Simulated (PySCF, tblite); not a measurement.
# SiH2Cl2: metal-cation adducts, part 2 of 3

tblite 0.8.0 and PySCF 2.14.0. Atoms count from 0. Earlier steps stand in the parts before.

## 13. Harmonic vibrations with GFN2-xTB

What the job is given:

```
{"job": {"kind": "ir", "xc": "GFN2-xTB", "basis": "xTB"}, "charge": 1, "multiplicity": 1}
Cl    -1.538513     1.304251    -0.606720
Si     0.050083    -0.115635    -0.020887
Cl     1.723336     0.889058    -0.170137
H     -0.394179    -0.440594     1.325631
H     -0.209433    -1.128584    -1.026032
Cu    -3.171593     2.145670     0.463095
```

What it wrote:

```text
mode    cm-1     km/mol
  1     -16.5      2.95
  2      61.5      3.25
  3     122.3      3.92
  4     238.6     18.36
  5     314.2     61.12
  6     462.2     43.37
  7     550.4      7.96
  8     597.2     21.70
  9     697.3    433.94
 10     738.3    150.25
 11    2312.5    100.20
 12    2363.0     40.28
ZPE 50.686  H(298)-E 71.453  G(298)-E -36.485 kJ/mol  S 362.03 J/(mol K)
```

The strongest bands and the atoms that carry them (share of the mass-weighted mode):

| cm⁻¹ | km/mol | atoms |
| --- | --- | --- |
| 239 | 18.4 | Si1 38 %, Cl0 31 %, Cu5 27 % |
| 314 | 61.1 | Cl0 64 %, Si1 25 % |
| 462 | 43.4 | H4 42 %, H3 40 %, Si1 14 % |
| 597 | 21.7 | Si1 50 %, Cl2 46 % |
| 697 | 433.9 | H4 50 %, H3 43 % |
| 738 | 150.2 | H3 49 %, H4 47 % |
| 2312 | 100.2 | H3 88 % |
| 2363 | 40.3 | H4 89 % |

## 14. Geometry optimisation at PBE0-D3(BJ)/def2-SVP

This step treats Cl2CuH2Si+, `Cl[SiH2]Cl.[Cu+]`.

Settings changed since step 13:

```diff
@@ -1,2 +1,2 @@
-{"job": {"kind": "ir", "xc": "GFN2-xTB", "basis": "xTB"}, "charge": 1, "multiplicity": 1}
+{"job": {"xc": "PBE0", "basis": "def2-SVP", "d3": "d3bj", "grid": 1, "kind": "geom"}, "charge": 1, "multiplicity": 1}
 Cl    -1.538513     1.304251    -0.606720
```

What it wrote:

```text
step   0  E = -2850.15280923  max force = 0.027786
step   1  E = -2850.15778427  max force = 0.008865
step   2  E = -2850.15857638  max force = 0.002784
step   3  E = -2850.15885511  max force = 0.002940
step   4  E = -2850.15895367  max force = 0.001140
step   5  E = -2850.15906619  max force = 0.001333
step   6  E = -2850.15936615  max force = 0.004635
step   7  E = -2850.15986858  max force = 0.003250
step   8  E = -2850.16019351  max force = 0.001926
step   9  E = -2850.16059396  max force = 0.002743
step  10  E = -2850.16090745  max force = 0.003476
step  11  E = -2850.16123373  max force = 0.002126
step  12  E = -2850.16196361  max force = 0.008487
step  13  E = -2850.16373961  max force = 0.006922
step  14  E = -2850.16655345  max force = 0.004725
step  15  E = -2850.16050993  max force = 0.043861
step  16  E = -2850.16977181  max force = 0.012397
step  17  E = -2850.17090116  max force = 0.012277
step  18  E = -2850.17024221  max force = 0.017715
step  19  E = -2850.17284514  max force = 0.003109
step  20  E = -2850.17312074  max force = 0.002942
step  21  E = -2850.17325040  max force = 0.001042
step  22  E = -2850.17327044  max force = 0.000586
step  23  E = -2850.17327623  max force = 0.000300
optimisation converged
```

Run time: 96 s. Hardware: 1 thread of Arm Neoverse V1, shared host.

Relaxation path: (the energy doesn't fall at every step)

| step | energy from step 0 (eV) | largest force component (eV/Å) |
| --- | --- | --- |
| 0 | 0.0000 | 1.4288 |
| 1 | -0.1354 | 0.4559 |
| 2 | -0.1569 | 0.1432 |
| 3 | -0.1645 | 0.1512 |
| 4 | -0.1672 | 0.0586 |
| 5 | -0.1703 | 0.0685 |
| 6 | -0.1784 | 0.2383 |
| 7 | -0.1921 | 0.1671 |
| 8 | -0.2009 | 0.0990 |
| 9 | -0.2118 | 0.1411 |
| 10 | -0.2204 | 0.1787 |
| 11 | -0.2292 | 0.1093 |
| 12 | -0.2491 | 0.4364 |
| 13 | -0.2974 | 0.3559 |
| 14 | -0.3740 | 0.2430 |
| 15 | -0.2095 | 2.2554 |
| 16 | -0.4616 | 0.6375 |
| 17 | -0.4923 | 0.6313 |
| 18 | -0.4744 | 0.9109 |
| 19 | -0.5452 | 0.1599 |
| 20 | -0.5527 | 0.1513 |
| 21 | -0.5562 | 0.0536 |
| 22 | -0.5568 | 0.0301 |
| 23 | -0.5569 | 0.0154 |

Close pairs (by a distance rule), those that changed most:

| bond | before (Å) | after (Å) | change (Å) |
| --- | --- | --- | --- |
| Cl2–Cu5 | 5.093 | 2.394 | -2.699 |
| Cl0–Cu5 | 2.126 | 2.394 | +0.268 |
| Si1–Cl2 | 1.957 | 2.115 | +0.158 |
| Cl0–Si1 | 2.210 | 2.117 | -0.093 |
| Si1–H4 | 1.450 | 1.474 | +0.023 |
| Si1–H3 | 1.455 | 1.474 | +0.019 |

The next job starts from the end point, and lists it.

| at the end point | value |
| --- | --- |
| rotational constants (GHz, main isotopes) | 2.635, 2.253, 1.234 |

## 15. Harmonic vibrations (Cl2CuH2Si+): PBE0-D3(BJ)/def2-SVP

What the job is given:

```
{"job": {"xc": "PBE0", "basis": "def2-SVP", "d3": "d3bj", "grid": 2, "kind": "hessian"}, "charge": 1, "multiplicity": 1}
Cl    -2.343085     0.551720    -0.021459
Si    -0.377417    -0.229061    -0.102991
Cl     0.791029     1.519493     0.122943
H     -0.161852    -1.086573     1.076298
H     -0.147507    -0.774020    -1.452725
Cu    -1.295015     2.672805     0.345524
```

What it wrote:

```text
coarse grid: 31432 points
cycle   1  E = -2850.0241936718  dE =  2.256e-01  |g| = 9.705e-01  |ddm| = 2.433e+00
cycle   2  E = -2849.8529446549  dE =  1.712e-01  |g| = 1.392e+00  |ddm| = 1.570e+00
cycle   3  E = -2850.1724918229  dE = -3.195e-01  |g| = 5.250e-02  |ddm| = 8.834e-01
cycle   4  E = -2850.1729258677  dE = -4.340e-04  |g| = 3.386e-02  |ddm| = 9.956e-02
cycle   5  E = -2850.1732606712  dE = -3.348e-04  |g| = 4.649e-03  |ddm| = 4.266e-02
cycle   6  E = -2850.1732735345  dE = -1.286e-05  |g| = 2.188e-03  |ddm| = 1.267e-02
cycle   7  E = -2850.1732758923  dE = -2.358e-06  |g| = 8.548e-04  |ddm| = 5.998e-03
final grid: 59200 points
cycle   8  E = -2850.1731925625  dE = -1.456e-07  |g| = 1.179e-03  |ddm| = 2.311e-03
cycle   9  E = -2850.1731921802  dE =  3.824e-07  |g| = 2.135e-03  |ddm| = 2.053e-03
cycle  10  E = -2850.1731927977  dE = -6.176e-07  |g| = 9.476e-05  |ddm| = 1.104e-03
cycle  11  E = -2850.1731928015  dE = -3.799e-09  |g| = 3.853e-05  |ddm| = 1.879e-04
cycle  12  E = -2850.1731928026  dE = -1.087e-09  |g| = 1.254e-05  |ddm| = 1.763e-04
cycle  13  E = -2850.1731928027  dE = -7.731e-11  |g| = 1.592e-06  |ddm| = 2.610e-05
converged SCF energy = -2850.1731928027

mode    cm-1
  1      42.6
  2     130.3
  3     150.8
  4     261.5
  5     495.4
  6     513.4
  7     584.4
  8     641.6
  9     830.2
 10     913.6
 11    2327.5
 12    2369.7
ZPE 55.393  H(298)-E 74.530  G(298)-E -28.676 kJ/mol  S 346.15 J/(mol K)
```

Wall time 82 s (1 thread of Arm Neoverse V1, shared host); peak memory 1.3 GiB.

Zero-point energy 55.39 kJ/mol (xTB gave 50.69).

## 16. Single point (Cl2CuH2Si+): wB97X-D3(BJ)/def2-TZVP

Geometry: PBE0-D3(BJ)/def2-SVP.

What the job is given:

```
{"job": {"kind": "sp", "xc": "wB97X", "basis": "def2-TZVP", "d3": "d3bj", "grid": 2}, "charge": 1, "multiplicity": 1}
Cl    -2.343085     0.551720    -0.021459
Si    -0.377417    -0.229061    -0.102991
Cl     0.791029     1.519493     0.122943
H     -0.161852    -1.086573     1.076298
H     -0.147507    -0.774020    -1.452725
Cu    -1.295015     2.672805     0.345524
```

What it wrote:

```text
coarse grid: 31432 points
cycle   1  E = -2851.1515350501  dE =  4.094e-01  |g| = 2.004e+00  |ddm| = 2.020e+00
cycle   2  E = -2850.6226446240  dE =  5.289e-01  |g| = 3.496e+00  |ddm| = 1.466e+00
cycle   3  E = -2851.5044203491  dE = -8.818e-01  |g| = 2.092e-01  |ddm| = 8.004e-01
cycle   4  E = -2851.5102731663  dE = -5.853e-03  |g| = 4.750e-02  |ddm| = 1.319e-01
cycle   5  E = -2851.5107680171  dE = -4.949e-04  |g| = 1.175e-02  |ddm| = 3.474e-02
cycle   6  E = -2851.5108132626  dE = -4.525e-05  |g| = 2.469e-03  |ddm| = 1.458e-02
cycle   7  E = -2851.5108190432  dE = -5.781e-06  |g| = 1.286e-03  |ddm| = 5.296e-03
final grid: 59200 points
cycle   8  E = -2851.5107505336  dE = -1.361e-06  |g| = 1.519e-03  |ddm| = 2.630e-03
cycle   9  E = -2851.5107506254  dE = -9.183e-08  |g| = 2.977e-03  |ddm| = 1.914e-03
cycle  10  E = -2851.5107513030  dE = -6.775e-07  |g| = 3.117e-04  |ddm| = 7.338e-04
cycle  11  E = -2851.5107515444  dE = -2.415e-07  |g| = 1.734e-04  |ddm| = 1.587e-03
cycle  12  E = -2851.5107515872  dE = -4.276e-08  |g| = 2.477e-05  |ddm| = 8.835e-04
cycle  13  E = -2851.5107515881  dE = -9.259e-10  |g| = 1.080e-05  |ddm| = 1.095e-04
converged SCF energy = -2851.5107515881
```

Run time: 8.8 s. Hardware: 1 thread of Arm Neoverse V1, shared host; peak memory 0.64 GiB.

## 17. Geometry optimisation with GFN2-xTB

This step treats Cl2H2LiSi+, `Cl[SiH2]Cl.[Li+]`.

What the job is given:

```
{"job": {"kind": "relax", "xc": "GFN2-xTB", "basis": "xTB"}, "charge": 1, "multiplicity": 1}
Cl    -1.582100     1.154300    -0.053800
Si    -0.017600    -0.129900    -0.007100
Cl     1.762100     0.894700    -0.242300
H      0.019400    -0.775300     1.327400
H     -0.147600    -1.121100    -1.078700
Li    -3.540900     2.606300     0.018200
```

What it wrote:

```text
step      E/eV     max force
  0    -322.00246    2.102
  1    -322.09972    1.372
  2    -322.20017    0.712
  3    -322.21856    0.687
  4    -322.28792    0.679
  5    -322.30243    0.586
  6    -322.32781    0.570
  7    -322.34506    0.467
  8    -322.35742    0.498
  9    -322.36758    0.322
 10    -322.37265    0.096
 11    -322.37290    0.028
 12    -322.37294    0.026
 13    -322.37302    0.030
 14    -322.37311    0.046
 15    -322.37323    0.046
 16    -322.37330    0.028
 17    -322.37336    0.027
 18    -322.37344    0.042
 19    -322.37358    0.064
 20    -322.37374    0.064
 21    -322.37385    0.034
 22    -322.37389    0.025
 23    -322.37392    0.025
 24    -322.37397    0.040
 25    -322.37408    0.065
 26    -322.37424    0.076
 27    -322.37440    0.052
 28    -322.37446    0.019
 29    -322.37448    0.013
 30    -322.37449    0.018
 31    -322.37452    0.025
 32    -322.37454    0.023
 33    -322.37456    0.010
 34    -322.37456    0.002
```

Along the way: (not every step is listed)

| step | energy from step 0 (eV) | largest force (eV/Å) |
| --- | --- | --- |
| 0 | 0.0000 | 2.1021 |
| 1 | -0.0973 | 1.3724 |
| 2 | -0.1977 | 0.7120 |
| 3 | -0.2161 | 0.6870 |
| 4 | -0.2855 | 0.6792 |
| 5 | -0.3000 | 0.5860 |
| 6 | -0.3254 | 0.5703 |
| 7 | -0.3426 | 0.4675 |
| 8 | -0.3550 | 0.4979 |
| 10 | -0.3702 | 0.0963 |
| 12 | -0.3705 | 0.0261 |
| 14 | -0.3707 | 0.0459 |
| 16 | -0.3708 | 0.0284 |
| 18 | -0.3710 | 0.0421 |
| 20 | -0.3713 | 0.0640 |
| 22 | -0.3714 | 0.0249 |
| 24 | -0.3715 | 0.0401 |
| 26 | -0.3718 | 0.0761 |
| 28 | -0.3720 | 0.0188 |
| 29 | -0.3720 | 0.0130 |
| 30 | -0.3720 | 0.0178 |
| 31 | -0.3721 | 0.0247 |
| 32 | -0.3721 | 0.0227 |
| 33 | -0.3721 | 0.0105 |
| 34 | -0.3721 | 0.0024 |

Distances of close pairs at the start and the end, largest changes first:

| bond | before (Å) | after (Å) | change (Å) |
| --- | --- | --- | --- |
| Cl0–Li5 | 2.439 | 2.094 | -0.345 |
| Cl0–Si1 | 2.025 | 2.141 | +0.116 |
| Si1–Cl2 | 2.067 | 1.968 | -0.099 |
| Si1–H3 | 1.483 | 1.453 | -0.030 |
| Si1–H4 | 1.466 | 1.453 | -0.012 |

The next job starts from the end point, and lists it.

## 18. Infrared spectrum with GFN2-xTB

What the job is given:

```
{"job": {"kind": "ir", "xc": "GFN2-xTB", "basis": "xTB"}, "charge": 1, "multiplicity": 1}
Cl    -1.633490     1.110009     0.004042
Si     0.079936    -0.173194     0.014060
Cl     1.635150     1.000468    -0.260407
H     -0.070116    -0.732041     1.347123
H     -0.277689    -1.028266    -1.105132
Li    -3.240499     2.452013    -0.036047
```

What it wrote:

```text
mode    cm-1     km/mol
  1      64.7     52.62
  2      81.9     61.54
  3     143.6     15.39
  4     324.9     22.24
  5     469.0     46.69
  6     480.5    225.82
  7     566.7      7.74
  8     580.3     32.53
  9     700.8    409.77
 10     737.9    135.73
 11    2319.0    121.78
 12    2339.6     41.78
ZPE 52.689  H(298)-E 72.232  G(298)-E -28.140 kJ/mol  S 336.65 J/(mol K)
```

The strongest bands and the atoms that carry them (share of the mass-weighted mode):

| cm⁻¹ | km/mol | atoms |
| --- | --- | --- |
| 65 | 52.6 | Li5 67 %, Cl0 17 %, Cl2 13 % |
| 82 | 61.5 | Li5 51 %, Cl0 37 % |
| 469 | 46.7 | H4 42 %, H3 42 %, Si1 14 % |
| 480 | 225.8 | Li5 77 %, Cl0 21 % |
| 701 | 409.8 | H3 47 %, H4 47 % |
| 738 | 135.7 | H3 48 %, H4 48 % |
| 2319 | 121.8 | H3 49 %, H4 46 % |
| 2340 | 41.8 | H4 50 %, H3 48 % |

## 19. Relaxing the molecule at PBE0-D3(BJ)/def2-SVP

This step treats Cl₂H₂LiSi+, `Cl[SiH2]Cl.[Li+]`.

Settings changed since step 18:

```diff
@@ -1,2 +1,2 @@
-{"job": {"kind": "ir", "xc": "GFN2-xTB", "basis": "xTB"}, "charge": 1, "multiplicity": 1}
+{"job": {"xc": "PBE0", "basis": "def2-SVP", "d3": "d3bj", "grid": 1, "kind": "geom"}, "charge": 1, "multiplicity": 1}
 Cl    -1.633490     1.110009     0.004042
```

What it wrote:

```text
step   0  E = -1217.66915193  max force = 0.020288
step   1  E = -1217.67327064  max force = 0.008913
step   2  E = -1217.67378938  max force = 0.001760
step   3  E = -1217.67420764  max force = 0.003502
step   4  E = -1217.67431858  max force = 0.001756
step   5  E = -1217.67479557  max force = 0.008884
step   6  E = -1217.67577734  max force = 0.024899
step   7  E = -1217.67730985  max force = 0.030771
step   8  E = -1217.67984693  max force = 0.012333
step   9  E = -1217.68144377  max force = 0.007415
step  10  E = -1217.68268208  max force = 0.013636
step  11  E = -1217.68482159  max force = 0.006971
step  12  E = -1217.68726686  max force = 0.008923
step  13  E = -1217.63828330  max force = 0.114952
step  14  E = -1217.68472187  max force = 0.019528
step  15  E = -1217.68783026  max force = 0.009245
step  16  E = -1217.68838834  max force = 0.003823
step  17  E = -1217.68868343  max force = 0.002298
step  18  E = -1217.68890960  max force = 0.002369
step  19  E = -1217.68901981  max force = 0.001869
step  20  E = -1217.68912098  max force = 0.001717
step  21  E = -1217.68915996  max force = 0.001400
step  22  E = -1217.68920178  max force = 0.001488
step  23  E = -1217.68920925  max force = 0.000963
step  24  E = -1217.68919926  max force = 0.000424
step  25  E = -1217.68918922  max force = 0.000713
step  26  E = -1217.68919800  max force = 0.000483
step  27  E = -1217.68919862  max force = 0.000401
step  28  E = -1217.68919885  max force = 0.000400
step  29  E = -1217.68919901  max force = 0.000395
step  30  E = -1217.68919908  max force = 0.000392
step  31  E = -1217.68919913  max force = 0.000390
step  32  E = -1217.68919917  max force = 0.000387
step  33  E = -1217.68919920  max force = 0.000384
step  34  E = -1217.68919922  max force = 0.000381
step  35  E = -1217.68919923  max force = 0.000379
step  36  E = -1217.68919924  max force = 0.000376
step  37  E = -1217.68919923  max force = 0.000372
step  38  E = -1217.68919922  max force = 0.000369
step  39  E = -1217.68919920  max force = 0.000366
step  40  E = -1217.68919918  max force = 0.000363
step  41  E = -1217.68919914  max force = 0.000360
step  42  E = -1217.68919910  max force = 0.000357
step  43  E = -1217.68919905  max force = 0.000354
step  44  E = -1217.68919899  max force = 0.000351
step  45  E = -1217.68919893  max force = 0.000348
optimisation converged
```

Run time: 70 s. Hardware: 1 thread of Arm Neoverse V1, shared host.

Relaxation path: (not every step is listed) (the energy doesn't fall at every step)

| step | energy from step 0 (eV) | largest force component (eV/Å) |
| --- | --- | --- |
| 0 | 0.0000 | 1.0433 |
| 1 | -0.1121 | 0.4583 |
| 2 | -0.1262 | 0.0905 |
| 3 | -0.1376 | 0.1801 |
| 4 | -0.1406 | 0.0903 |
| 5 | -0.1536 | 0.4568 |
| 6 | -0.1803 | 1.2804 |
| 7 | -0.2220 | 1.5823 |
| 8 | -0.2910 | 0.6342 |
| 11 | -0.4264 | 0.3585 |
| 14 | -0.4237 | 1.0042 |
| 17 | -0.5315 | 0.1182 |
| 20 | -0.5434 | 0.0883 |
| 23 | -0.5458 | 0.0495 |
| 26 | -0.5455 | 0.0248 |
| 29 | -0.5455 | 0.0203 |
| 32 | -0.5455 | 0.0199 |
| 35 | -0.5455 | 0.0195 |
| 38 | -0.5455 | 0.0190 |
| 40 | -0.5455 | 0.0187 |
| 41 | -0.5455 | 0.0185 |
| 42 | -0.5455 | 0.0184 |
| 43 | -0.5455 | 0.0182 |
| 44 | -0.5455 | 0.0180 |
| 45 | -0.5455 | 0.0179 |

Close pairs (by a distance rule), those that changed most:

| bond | before (Å) | after (Å) | change (Å) |
| --- | --- | --- | --- |
| Cl2–Li5 | 5.092 | 2.406 | -2.686 |
| Cl0–Li5 | 2.094 | 2.385 | +0.291 |
| Si1–Cl2 | 1.968 | 2.108 | +0.140 |
| Cl0–Si1 | 2.141 | 2.110 | -0.031 |
| Si1–H4 | 1.453 | 1.475 | +0.022 |
| Si1–H3 | 1.453 | 1.474 | +0.021 |

The next job starts from the end point, and lists it.

| at the end point | value |
| --- | --- |
| rotational constants (GHz, main isotopes) | 6.505, 2.734, 1.975 |

## 20. Harmonic vibrations (Cl₂H₂LiSi+): PBE0-D3(BJ)/def2-SVP

What the job is given:

```
{"job": {"xc": "PBE0", "basis": "def2-SVP", "d3": "d3bj", "grid": 2, "kind": "hessian"}, "charge": 1, "multiplicity": 1}
Cl    -2.288693     0.731433    -0.008896
Si    -0.430558    -0.263675     0.080391
Cl     0.864268     1.393067    -0.067806
H     -0.275594    -0.882981     1.409091
H     -0.279692    -1.105560    -1.121321
Li    -1.091718     2.770972    -0.319247
```

What it wrote:

```text
coarse grid: 7192 points
cycle   1  E = -1217.5310690333  dE =  3.887e-01  |g| = 3.092e-01  |ddm| = 2.201e+00
cycle   2  E = -1217.5262506326  dE =  4.818e-03  |g| = 3.457e-01  |ddm| = 8.258e-01
cycle   3  E = -1217.5627234619  dE = -3.647e-02  |g| = 1.815e-02  |ddm| = 4.399e-01
cycle   4  E = -1217.5628179957  dE = -9.453e-05  |g| = 4.030e-03  |ddm| = 2.650e-02
cycle   5  E = -1217.5628226711  dE = -4.675e-06  |g| = 8.166e-04  |ddm| = 5.335e-03
final grid: 57016 points
cycle   6  E = -1217.6890275508  dE = -2.807e-05  |g| = 1.800e-03  |ddm| = 1.467e-02
cycle   7  E = -1217.6890280537  dE = -5.029e-07  |g| = 1.240e-03  |ddm| = 2.995e-03
cycle   8  E = -1217.6890284728  dE = -4.191e-07  |g| = 1.697e-04  |ddm| = 1.390e-03
cycle   9  E = -1217.6890284802  dE = -7.336e-09  |g| = 7.203e-05  |ddm| = 2.835e-04
cycle  10  E = -1217.6890284817  dE = -1.564e-09  |g| = 6.699e-06  |ddm| = 9.267e-05
cycle  11  E = -1217.6890284818  dE = -1.774e-11  |g| = 1.507e-06  |ddm| = 1.002e-05
converged SCF energy = -1217.6890284818

mode    cm-1
  1      96.2
  2     232.1
  3     252.6
  4     325.8
  5     506.6
  6     523.4
  7     593.6
  8     634.8
  9     834.7
 10     920.3
 11    2325.3
 12    2365.5
ZPE 57.487  H(298)-E 75.218  G(298)-E -20.873 kJ/mol  S 322.29 J/(mol K)
```

It took 33 s on 1 thread of Arm Neoverse V1, shared host; peak memory 1.2 GiB.

Zero-point energy 57.49 kJ/mol (xTB gave 52.69).

## 21. Single point (Cl2H2LiSi+): wB97X-D3(BJ)/def2-TZVP

Geometry: PBE0-D3(BJ)/def2-SVP.

What the job is given:

```
{"job": {"kind": "sp", "xc": "wB97X", "basis": "def2-TZVP", "d3": "d3bj", "grid": 2}, "charge": 1, "multiplicity": 1}
Cl    -2.288693     0.731433    -0.008896
Si    -0.430558    -0.263675     0.080391
Cl     0.864268     1.393067    -0.067806
H     -0.275594    -0.882981     1.409091
H     -0.279692    -1.105560    -1.121321
Li    -1.091718     2.770972    -0.319247
```

What it wrote:

```text
coarse grid: 7192 points
cycle   1  E = -1218.5544162185  dE =  3.999e-01  |g| = 4.037e-01  |ddm| = 1.763e+00
cycle   2  E = -1218.5877537698  dE = -3.334e-02  |g| = 3.051e-01  |ddm| = 5.880e-01
cycle   3  E = -1218.6095181162  dE = -2.176e-02  |g| = 2.732e-02  |ddm| = 2.219e-01
cycle   4  E = -1218.6097782519  dE = -2.601e-04  |g| = 7.712e-03  |ddm| = 3.701e-02
cycle   5  E = -1218.6098050573  dE = -2.681e-05  |g| = 1.816e-03  |ddm| = 1.135e-02
cycle   6  E = -1218.6098065952  dE = -1.538e-06  |g| = 4.200e-04  |ddm| = 2.734e-03
final grid: 57016 points
cycle   7  E = -1218.6070910202  dE = -5.162e-05  |g| = 6.321e-03  |ddm| = 2.304e-02
cycle   8  E = -1218.6070936217  dE = -2.602e-06  |g| = 2.900e-03  |ddm| = 3.787e-03
cycle   9  E = -1218.6070945174  dE = -8.956e-07  |g| = 3.551e-04  |ddm| = 1.928e-03
cycle  10  E = -1218.6070945503  dE = -3.290e-08  |g| = 1.326e-04  |ddm| = 3.239e-04
cycle  11  E = -1218.6070945552  dE = -4.962e-09  |g| = 2.041e-05  |ddm| = 1.260e-04
converged SCF energy = -1218.6070945552
```

It took 3.5 s on 1 thread of Arm Neoverse V1, shared host.

## 22. Metal-cation adducts: wB97X-D3(BJ)/def2-TZVP

This step combines the energies above: geometries from PBE0-D3(BJ)/def2-SVP, zero-point and thermal terms from PBE0-D3(BJ)/def2-SVP.

What the job is given:

```
{"job": {"kind": "mc", "partners": ["Ag+", "Cu+", "Li+"], "geom": {"xc": "PBE0", "basis": "def2-SVP", "d3": "d3bj", "grid": 1}, "hess": 1, "level": {"xc": "wB97X", "basis": "def2-TZVP", "d3": "d3bj"}}, "charge": 0, "multiplicity": 1}
Cl    -1.598386     1.160371    -0.048525
Si    -0.006890    -0.138544     0.015928
Cl     1.744642     0.902316    -0.245513
H      0.021912    -0.789928     1.348009
H     -0.144329    -1.117257    -1.090056
```

Output (the driver's rows laid out field by field):

```text
metal-cation adducts, wB97X-D3(BJ)/def2-TZVP // PBE0-D3(BJ)/def2-SVP

row 1
  formula                 AgCl2H2Si
  charge                  1
  multiplicity            1
  smiles                  Cl[SiH2]Cl.[Ag+]
  kept                    yes
  pieces                  1
  point_group             C2v
  partner                 Ag+
  start_atom              0
  bound_to                0 Cl 2.675; 2 Cl 2.676
  nearest                 0 Cl 2.675
  parent_bonds_kept       yes
  electronic              145.45
  enthalpy                144.64
  free_energy             113.39

row 2
  formula                 Cl2CuH2Si
  charge                  1
  multiplicity            1
  smiles                  Cl[SiH2]Cl.[Cu+]
  kept                    yes
  pieces                  1
  point_group             Cs
  partner                 Cu+
  start_atom              0
  bound_to                0 Cl 2.394; 2 Cl 2.394
  nearest                 2 Cl 2.394
  parent_bonds_kept       yes
  electronic              192.85
  enthalpy                191.97
  free_energy             161.87
  partner_charge          0.773

row 3
  formula                 Cl2H2LiSi
  charge                  1
  multiplicity            1
  smiles                  Cl[SiH2]Cl.[Li+]
  kept                    yes
  pieces                  1
  point_group             Cs
  partner                 Li+
  start_atom              0
  bound_to                0 Cl 2.385; 2 Cl 2.406
  nearest                 0 Cl 2.385
  parent_bonds_kept       yes
  electronic              128.58
  enthalpy                127.02
  free_energy             97.96
  partner_charge          0.862
```

It took 8.8 min on 1 thread of Arm Neoverse V1, shared host.

Some single points behind these values are not shown above.

Energy given off on binding (kJ/mol, gas phase, 298 K for the thermal columns):

| partner | nearest atom | electronic | enthalpy | free energy |
| --- | --- | --- | --- | --- |
| Ag+ | Cl0, 2.67 Å | 145.4 | 144.6 | 113.4 |
| Cu+ | Cl2, 2.39 Å | 192.8 | 192.0 | 161.9 |
| Li+ | Cl0, 2.38 Å | 128.6 | 127.0 | 98.0 |

(Continued in part 3 of 3.)
